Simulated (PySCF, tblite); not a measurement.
# C2H12Ge2O2Si: geometry, infrared bands and NMR shifts

Wanted: the infrared bands and NMR shifts of C2H12Ge2O2Si (`CO[SiH2][GeH2][GeH2][O]C`), by calculation.

Computed with tblite 0.8.0 and PySCF 2.14.0, with density-fitted response routines of our own, on a single molecule in the gas phase. Atoms are numbered from 0 throughout.

### Step 1. Starting geometry

19 atoms, charge 0, multiplicity 1; geometry from: force field or distance geometry start.

Bonds of the start (Å): C0–O1 1.40, O1–Si2 1.72, Si2–Ge3 2.31, Ge3–Ge4 2.42, Ge4–O5 1.76, O5–C6 1.38, C0–H7 1.12, C0–H8 1.10, C0–H9 1.12, Si2–H10 1.48, Si2–H11 1.49, Ge3–H12 1.52, Ge3–H13 1.55, Ge4–H14 1.57, Ge4–H15 1.54, C6–H16 1.10, C6–H17 1.12, C6–H18 1.11.

### Step 2. Optimising the geometry with GFN2-xTB

The job: settings as JSON, then the geometry in Å.

```
{"job": {"kind": "relax", "xc": "GFN2-xTB", "basis": "xTB"}, "charge": 0, "multiplicity": 1}
C     -3.208500     0.936300     0.719800
O     -2.502600     1.098300    -0.477900
Si    -2.094800    -0.486200    -1.015000
Ge     0.158000    -0.461100    -1.512900
Ge     1.235800     0.327300     0.500800
O      2.794000     1.082900     0.170600
C      3.900700     0.366100     0.579900
H     -2.563600     1.069600     1.620900
H     -3.657400    -0.072100     0.713800
H     -4.016300     1.708400     0.804300
H     -2.430000    -1.454400     0.047900
H     -2.917100    -0.786200    -2.217300
H      0.384400     0.479800    -2.686800
H      0.571400    -1.911400    -1.858300
H      0.273900     1.422900     1.076800
H      1.271700    -0.811800     1.536000
H      3.735100    -0.714900     0.681900
H      4.374700     0.759400     1.511500
H      4.680800     0.486600    -0.203600
```

Run with:

```console
> OMP_NUM_THREADS=1 python probes_run.py task.json out
```

One launch serves the whole session: the jobs run in the order shown.

The log of the run:

```text
step      E/eV     max force
  0    -657.05964    2.413
  1    -657.28825    1.554
  2    -657.43824    0.921
  3    -657.50226    0.834
  4    -657.60297    0.652
  5    -657.64614    0.493
  6    -657.69794    0.659
  7    -657.74011    0.589
  8    -657.78686    0.536
  9    -657.81978    0.484
 10    -657.84237    0.326
 11    -657.85721    0.298
 12    -657.87094    0.272
 13    -657.88212    0.308
 14    -657.89061    0.310
 15    -657.89790    0.242
 16    -657.90462    0.210
 17    -657.91162    0.195
 18    -657.91868    0.204
 19    -657.92473    0.211
 20    -657.93016    0.159
 21    -657.93579    0.203
 22    -657.94185    0.165
 23    -657.94774    0.160
 24    -657.95286    0.152
 25    -657.95822    0.233
 26    -657.96539    0.292
 27    -657.97411    0.256
 28    -657.98245    0.204
 29    -657.98906    0.174
 30    -657.99470    0.173
 31    -658.00045    0.192
 32    -658.00592    0.208
 33    -658.00968    0.264
 34    -658.01598    0.207
 35    -658.02217    0.160
 36    -658.02790    0.167
 37    -658.03533    0.184
 38    -658.04183    0.141
 39    -658.04649    0.134
 40    -658.04909    0.136
 41    -658.05134    0.113
 42    -658.05314    0.097
 43    -658.05541    0.090
 44    -658.05648    0.088
 45    -658.05878    0.096
 46    -658.06054    0.089
 47    -658.06264    0.096
 48    -658.06461    0.104
 49    -658.06651    0.085
 50    -658.06795    0.068
 51    -658.06902    0.080
 52    -658.07007    0.103
 53    -658.07140    0.104
 54    -658.07310    0.107
 55    -658.07519    0.126
 56    -658.07759    0.135
 57    -658.08030    0.159
 58    -658.08320    0.167
 59    -658.08600    0.155
 60    -658.08827    0.132
 61    -658.09006    0.110
 62    -658.09193    0.123
 63    -658.09436    0.134
 64    -658.09761    0.174
 65    -658.10154    0.166
 66    -658.10622    0.141
 67    -658.10958    0.140
 68    -658.11377    0.188
 69    -658.11815    0.204
 70    -658.12270    0.159
 71    -658.12650    0.143
 72    -658.13014    0.130
 73    -658.13258    0.128
 74    -658.13630    0.120
 75    -658.13972    0.152
 76    -658.14370    0.148
 77    -658.14622    0.226
 78    -658.14963    0.163
 79    -658.15206    0.116
 80    -658.15562    0.146
 81    -658.15711    0.132
 82    -658.15943    0.083
 83    -658.16061    0.083
 84    -658.16168    0.078
 85    -658.16251    0.076
 86    -658.16307    0.053
 87    -658.16341    0.037
 88    -658.16362    0.032
 89    -658.16383    0.037
 90    -658.16405    0.038
 91    -658.16427    0.032
 92    -658.16446    0.028
 93    -658.16467    0.032
 94    -658.16494    0.036
 95    -658.16528    0.044
 96    -658.16559    0.040
 97    -658.16582    0.037
 98    -658.16598    0.038
 99    -658.16613    0.042
100    -658.16629    0.030
101    -658.16646    0.029
102    -658.16665    0.031
103    -658.16685    0.031
104    -658.16713    0.037
105    -658.16744    0.036
106    -658.16770    0.034
107    -658.16787    0.030
108    -658.16799    0.018
109    -658.16808    0.020
110    -658.16819    0.025
111    -658.16836    0.031
112    -658.16864    0.041
113    -658.16908    0.055
114    -658.16967    0.058
115    -658.17028    0.043
116    -658.17076    0.041
117    -658.17110    0.049
118    -658.17126    0.070
119    -658.17168    0.049
120    -658.17204    0.039
121    -658.17245    0.044
122    -658.17273    0.040
123    -658.17300    0.043
124    -658.17330    0.046
125    -658.17361    0.039
126    -658.17391    0.041
127    -658.17424    0.038
128    -658.17460    0.052
129    -658.17505    0.060
130    -658.17566    0.075
131    -658.17644    0.069
132    -658.17698    0.111
133    -658.17749    0.084
134    -658.17804    0.049
135    -658.17863    0.057
136    -658.17908    0.054
137    -658.17946    0.044
138    -658.17968    0.039
139    -658.17981    0.029
140    -658.17992    0.026
141    -658.18007    0.031
142    -658.18023    0.039
143    -658.18042    0.041
144    -658.18066    0.036
145    -658.18092    0.030
146    -658.18114    0.032
147    -658.18128    0.030
148    -658.18136    0.030
149    -658.18145    0.025
150    -658.18154    0.017
151    -658.18171    0.021
152    -658.18178    0.022
153    -658.18193    0.019
154    -658.18203    0.021
155    -658.18213    0.023
156    -658.18222    0.023
157    -658.18230    0.017
158    -658.18236    0.017
159    -658.18240    0.015
160    -658.18243    0.012
161    -658.18245    0.011
162    -658.18249    0.009
```

The steps of the relaxation: (not every step is listed)

| step | energy from step 0 (eV) | largest force (eV/Å) |
| --- | --- | --- |
| 0 | 0.0000 | 2.4134 |
| 1 | -0.2286 | 1.5544 |
| 2 | -0.3786 | 0.9211 |
| 3 | -0.4426 | 0.8339 |
| 4 | -0.5433 | 0.6525 |
| 5 | -0.5865 | 0.4926 |
| 6 | -0.6383 | 0.6588 |
| 7 | -0.6805 | 0.5894 |
| 8 | -0.7272 | 0.5364 |
| 22 | -0.8822 | 0.1646 |
| 36 | -0.9683 | 0.1665 |
| 50 | -1.0083 | 0.0682 |
| 64 | -1.0380 | 0.1742 |
| 78 | -1.0900 | 0.1625 |
| 92 | -1.1048 | 0.0280 |
| 106 | -1.1081 | 0.0342 |
| 120 | -1.1124 | 0.0387 |
| 134 | -1.1184 | 0.0488 |
| 148 | -1.1217 | 0.0305 |
| 157 | -1.1227 | 0.0168 |
| 158 | -1.1227 | 0.0167 |
| 159 | -1.1228 | 0.0149 |
| 160 | -1.1228 | 0.0119 |
| 161 | -1.1228 | 0.0107 |
| 162 | -1.1229 | 0.0092 |

Distances of close pairs at the start and the end, largest changes first:

| bond | before (Å) | after (Å) | change (Å) |
| --- | --- | --- | --- |
| O1–Si2 | 1.722 | 1.625 | -0.097 |
| Ge4–H14 | 1.568 | 1.507 | -0.060 |
| C0–H9 | 1.121 | 1.092 | -0.029 |
| C0–H7 | 1.116 | 1.090 | -0.026 |
| Ge3–H13 | 1.547 | 1.522 | -0.026 |
| C6–H17 | 1.117 | 1.091 | -0.025 |
| O5–C6 | 1.381 | 1.405 | +0.025 |
| Si2–H11 | 1.487 | 1.467 | -0.020 |

The final coordinates are the input of the step that follows.

### Step 3. Vibrational analysis with GFN2-xTB

The job: settings as JSON, then the geometry in Å.

```
{"job": {"kind": "ir", "xc": "GFN2-xTB", "basis": "xTB"}, "charge": 0, "multiplicity": 1}
C     -3.391304     0.665547     0.830474
O     -2.189575     0.343663     0.196332
Si    -1.999145    -0.438496    -1.215099
Ge     0.320316    -0.348833    -1.193899
Ge     1.133844     0.675450     0.829779
O      2.872708     1.032743     0.768837
C      3.837658     0.134636     0.281837
H     -3.159351     1.261081     1.712967
H     -3.919891    -0.240500     1.133377
H     -4.037427     1.240773     0.164529
H     -2.583308    -1.784300    -1.168807
H     -2.666589     0.270691    -2.312402
H      0.926362     0.346552    -2.399880
H      0.963094    -1.718724    -1.353478
H      0.667590     2.064282     1.184755
H      0.896737    -0.179272     2.080207
H      4.038800    -0.662133     1.003426
H      4.756237     0.699318     0.112623
H      3.523441    -0.322899    -0.663040
```

The log of the run:

```text
mode    cm-1     km/mol
  1      12.3      0.12
  2      20.1      0.74
  3      38.7      0.06
  4      62.8      2.62
  5      81.2      0.23
  6      97.4      0.53
  7     120.0      7.79
  8     137.7      2.95
  9     138.7      1.41
 10     219.8      2.79
 11     243.6      1.18
 12     247.2      9.76
 13     266.0     18.10
 14     360.1      4.74
 15     397.5     13.33
 16     452.3     38.68
 17     473.7    222.99
 18     552.9    787.34
 19     575.5     85.20
 20     588.8     34.23
 21     628.2     17.87
 22     694.4     36.19
 23     719.9    249.27
 24     760.7     49.09
 25     816.3    331.66
 26     828.8    332.45
 27     889.9    157.28
 28    1062.9    143.05
 29    1126.5    127.65
 30    1134.2      4.11
 31    1136.4      2.43
 32    1145.6      6.30
 33    1152.3     62.01
 34    1416.8      0.31
 35    1417.6      0.20
 36    1481.8      5.61
 37    1482.9      2.75
 38    1486.4      2.27
 39    1490.0      2.16
 40    1730.8    404.50
 41    1815.3    408.66
 42    1887.3    532.32
 43    1932.0    632.13
 44    2188.5    411.29
 45    2215.2    162.26
 46    2896.0     50.94
 47    2931.5     43.92
 48    2963.1     31.64
 49    2973.0     48.03
 50    2974.5     36.16
 51    3006.0     15.37
```

Which atoms move in the most intense modes:

| cm⁻¹ | km/mol | atoms |
| --- | --- | --- |
| 553 | 787.3 | H12 54 %, H13 18 % |
| 816 | 331.7 | H10 26 %, H11 26 %, H14 18 %, H15 17 % |
| 829 | 332.4 | H14 28 %, H15 28 %, H10 17 %, H11 17 % |
| 1731 | 404.5 | H15 93 % |
| 1815 | 408.7 | H13 65 %, H12 32 % |
| 1887 | 532.3 | H12 65 %, H13 31 % |
| 1932 | 632.1 | H14 93 % |
| 2188 | 411.3 | H10 58 %, H11 38 % |

### Step 4. NMR shieldings: PBE0/pcSseg-1

Same as in step 3 but for these lines:

```diff
@@ -1,2 +1,2 @@
-{"job": {"kind": "ir", "xc": "GFN2-xTB", "basis": "xTB"}, "charge": 0, "multiplicity": 1}
+{"job": {"kind": "nmr", "xc": "PBE0", "basis": "pcSseg-1"}, "charge": 0, "multiplicity": 1}
 C     -3.391304     0.665547     0.830474
```

Level: GIAO PBE0/pcSseg-1 NMR shielding, non-relativistic, gas phase.

The log of the run:

```text
coarse grid: 71632 points
cycle   1  E = -4675.7964717535  dE = -7.042e-01  |g| = 1.489e+00  |ddm| = 4.010e+00
cycle   2  E = -4675.2976486936  dE =  4.988e-01  |g| = 2.132e+00  |ddm| = 2.639e+00
cycle   3  E = -4675.9910786109  dE = -6.934e-01  |g| = 4.236e-01  |ddm| = 2.194e+00
cycle   4  E = -4676.0217317490  dE = -3.065e-02  |g| = 1.064e-01  |ddm| = 3.440e-01
cycle   5  E = -4676.0228749537  dE = -1.143e-03  |g| = 3.781e-02  |ddm| = 9.591e-02
cycle   6  E = -4676.0231139955  dE = -2.390e-04  |g| = 1.147e-02  |ddm| = 3.378e-02
cycle   7  E = -4676.0231325852  dE = -1.859e-05  |g| = 2.064e-03  |ddm| = 9.927e-03
cycle   8  E = -4676.0231336267  dE = -1.042e-06  |g| = 4.725e-04  |ddm| = 2.923e-03
final grid: 147304 points
cycle   9  E = -4676.0231213233  dE = -4.241e-08  |g| = 5.425e-04  |ddm| = 1.932e-03
cycle  10  E = -4676.0231212734  dE =  4.996e-08  |g| = 7.490e-04  |ddm| = 1.090e-03
cycle  11  E = -4676.0231213916  dE = -1.182e-07  |g| = 1.127e-04  |ddm| = 6.340e-04
cycle  12  E = -4676.0231213937  dE = -2.169e-09  |g| = 1.405e-05  |ddm| = 7.726e-05
cycle  13  E = -4676.0231213937  dE = -1.728e-11  |g| = 4.632e-06  |ddm| = 1.339e-05
converged SCF energy = -4676.0231213937

GIAO shielding tensors (ppm)
atom      isotropic    diamagn.    paramagn.     s11        s22        s33       span
  0 C      130.025     237.772    -107.747    100.780    102.342    186.954     86.174
  1 O      339.376     405.096     -65.720    292.120    361.435    364.573     72.454
  2 Si     361.938     881.802    -519.864    285.056    336.133    464.626    179.570
  3 Ge    1719.057    2761.709   -1042.652   1657.384   1719.134   1780.652    123.268
  4 Ge    1362.869    2758.055   -1395.186   1154.897   1305.940   1627.770    472.873
  5 O      338.996     400.941     -61.945    260.121    359.411    397.456    137.334
  6 C      128.467     243.558    -115.091     99.422    102.715    183.264     83.842
  7 H       27.908      28.056      -0.148     22.937     26.116     34.671     11.734
  8 H       28.200      26.648       1.553     24.113     25.348     35.140     11.026
  9 H       28.268      26.127       2.142     24.210     25.420     35.176     10.966
 10 H       26.367      29.414      -3.047     22.762     24.634     31.704      8.942
 11 H       26.338      29.272      -2.934     22.797     24.530     31.688      8.891
 12 H       28.150      31.453      -3.303     21.340     22.864     40.246     18.906
 13 H       28.028      31.724      -3.696     21.297     23.080     39.708     18.411
 14 H       26.505      30.723      -4.218     18.742     23.574     37.200     18.457
 15 H       26.145      30.741      -4.595     18.936     22.850     36.651     17.715
 16 H       28.057      28.924      -0.867     24.293     24.789     35.091     10.798
 17 H       27.686      27.221       0.465     23.214     24.869     34.975     11.761
 18 H       28.229      30.726      -2.497     22.672     28.133     33.881     11.209
```

Wall time 82 s (1 thread of Arm Neoverse V1, shared host); peak memory 1.1 GiB.

Shifts follow as δ = σ(reference) − σ, with reference shieldings (ppm) from runs at the same level and on the same kind of geometry: ¹H TMS 31.72, ¹³C TMS 186.9, ²⁹Si TMS 349.2, ¹⁷O H2O 336.1, ⁷³Ge GeMe4 1331. The references are single molecules in the gas phase, so shifts against H2O, NH3, PH3, H3PO4 or CFCl3 are not on the usual liquid scales and can be off by tens of ppm. Atoms listed in one row are averaged.

| atoms | environment | σ (ppm) | δ (ppm) |
| --- | --- | --- | --- |
| C6 | methyl carbon bonded to O | 128.5 | 58.5 |
| C0 | methyl carbon bonded to O | 130.0 | 56.9 |
| H14, H15 | hydrogen on a germanium bonded to Ge, O | 26.33 | 5.39 |
| H10, H11 | hydrogen on a silicon bonded to Ge, O | 26.35 | 5.36 |
| H16, H17, H18 | hydrogen on a methyl carbon bonded to O | 27.99 | 3.73 |
| H12, H13 | hydrogen on a germanium bonded to Ge, Si | 28.09 | 3.63 |
| H7, H8, H9 | hydrogen on a methyl carbon bonded to O | 28.13 | 3.59 |
| O5 | oxygen bonded to C, Ge | 339.0 | -2.9 |
| O1 | oxygen bonded to C, Si | 339.4 | -3.3 |
| Si2 | silicon bonded to Ge, O, 2 H | 361.9 | -12.8 |
| Ge4 | germanium bonded to Ge, O, 2 H | 1363 | -32 |
| Ge3 | germanium bonded to Ge, Si, 2 H | 1719 | -388 |

Charges from the same density, by scheme (e):

| atoms | Mulliken | IAO | Hirshfeld | ESP fit |
| --- | --- | --- | --- | --- |
| C0 | 0.00 | -0.20 | -0.03 | -0.25 |
| O1 | -0.65 | -0.64 | -0.22 | -0.29 |
| Si2 | 0.79 | 0.77 | 0.32 | 0.55 |
| Ge3 | -0.40 | 0.02 | 0.13 | -0.17 |
| Ge4 | 0.55 | 0.64 | 0.32 | 0.46 |
| O5 | -0.71 | -0.60 | -0.25 | -0.41 |
| C6 | -0.01 | -0.19 | -0.05 | -0.07 |

Mayer bond orders: C0–O1 0.89, O1–Si2 0.96, Si2–Ge3 0.86, Ge3–Ge4 0.88, Ge4–O5 0.83, O5–C6 0.93.

Orbitals, density, ELF and potential are computed afterwards from the orbital file.

Frontier orbitals at PBE0/pcSseg-1, with the share of their density that lies nearest to each atom:

| orbital | energy (eV) | lies on |
| --- | --- | --- |
| HOMO | -7.26 | O5 52 %; H15 11 %; Ge3 9 % |
| LUMO | -0.69 | Si2 20 %; Ge3, Ge4 about 12 % each; H10, H11 about 12 % each |

ELF in a plane through or near 8 of the atoms.

Values, 10 rows by 14 columns:
```
0.00 0.00 0.00 0.00 0.00 0.00 0.00 0.00 0.00 0.00 0.00 0.00 0.00 0.00
0.00 0.00 0.00 0.00 0.00 0.00 0.01 0.00 0.00 0.00 0.02 0.00 0.00 0.00
0.00 0.00 0.00 0.00 0.07 0.02 0.12 0.05 0.00 0.95 0.99 0.02 0.00 0.00
0.00 0.00 0.02 0.04 0.83 0.22 0.20 0.14 0.03 0.48 0.92 0.05 0.00 0.00
0.00 0.01 0.81 0.53 0.75 0.18 0.60 0.18 0.81 0.77 0.21 0.39 0.00 0.00
0.00 0.01 0.67 0.55 0.61 0.15 0.81 0.52 0.32 0.85 0.06 0.08 0.00 0.00
0.00 0.00 0.02 0.95 0.97 0.09 0.46 0.36 0.20 0.50 0.11 0.00 0.00 0.00
0.00 0.00 0.00 0.14 0.01 0.13 0.38 0.33 0.52 0.31 0.15 0.00 0.00 0.00
0.00 0.00 0.00 0.00 0.00 0.04 0.10 0.08 0.03 0.05 0.01 0.00 0.00 0.00
0.00 0.00 0.00 0.00 0.00 0.00 0.00 0.00 0.00 0.00 0.00 0.00 0.00 0.00
```
The map spans 14.7 Å across and 9.4 Å up, centred on the molecule. Atoms in the plane (x, y in Å): C0 (3.4, 1.0), O1 (2.2, 0.3), Si2 (2.0, -1.3), Ge3 (-0.3, -1.3), Ge4 (-1.1, 1.0), C6 (-3.8, 0.2), H7 (3.1, 2.1), H18 (-3.5, -0.9).

On the surface of density 0.002 e/bohr³ the electrostatic potential runs from -1.68 V near O5 to 1.31 V near H10.

### Step 5. Results

| quantity | value |
| --- | --- |
| strongest single infrared mode (GFN2-xTB) | 553 cm⁻¹, 787 km/mol |
| zero-point energy (GFN2-xTB) | 79.3 kcal/mol |
| ¹³C shifts against TMS (PBE0/pcSseg-1) | 58.5, 56.9 ppm |
| ¹H shifts against TMS (PBE0/pcSseg-1, means over atoms taken as alike) | 5.39, 5.36, 3.73, 3.63, 3.59 ppm |
| ¹⁷O shifts against H2O (PBE0/pcSseg-1) | -2.9, -3.3 ppm |
| ²⁹Si shifts against TMS (PBE0/pcSseg-1) | -12.8 ppm |
| ⁷³Ge shifts against GeMe4 (PBE0/pcSseg-1) | -32, -388 ppm |
| surface potential, least and greatest | -1.68 V and 1.31 V |

**Reading.** The optimisation took 162 steps and gained 1.123 eV; among the close pairs (by a distance rule), O1–Si2 changed most, from 1.722 to 1.625 Å. All 51 modes are real, so the xTB geometry is a minimum. The strongest single mode, at 553 cm⁻¹, moves mainly H12. GFN2-xTB is a fitted tight-binding method: band positions and strengths are rough. Its intensities can rank the bands wrongly. At PBE0/pcSseg-1: Shielding is most anisotropic at Ge4 (span 473 ppm, paramagnetic term -1395 ppm). At PBE0/pcSseg-1, counted by nearest atom on the grid, the HOMO lies on O5 52 %; H15 11 %, the LUMO on Si2 20 %; Ge3, Ge4 about 12 % each. Spin-orbit coupling is left out, which matters for shieldings and couplings at and beside the heavy atoms.
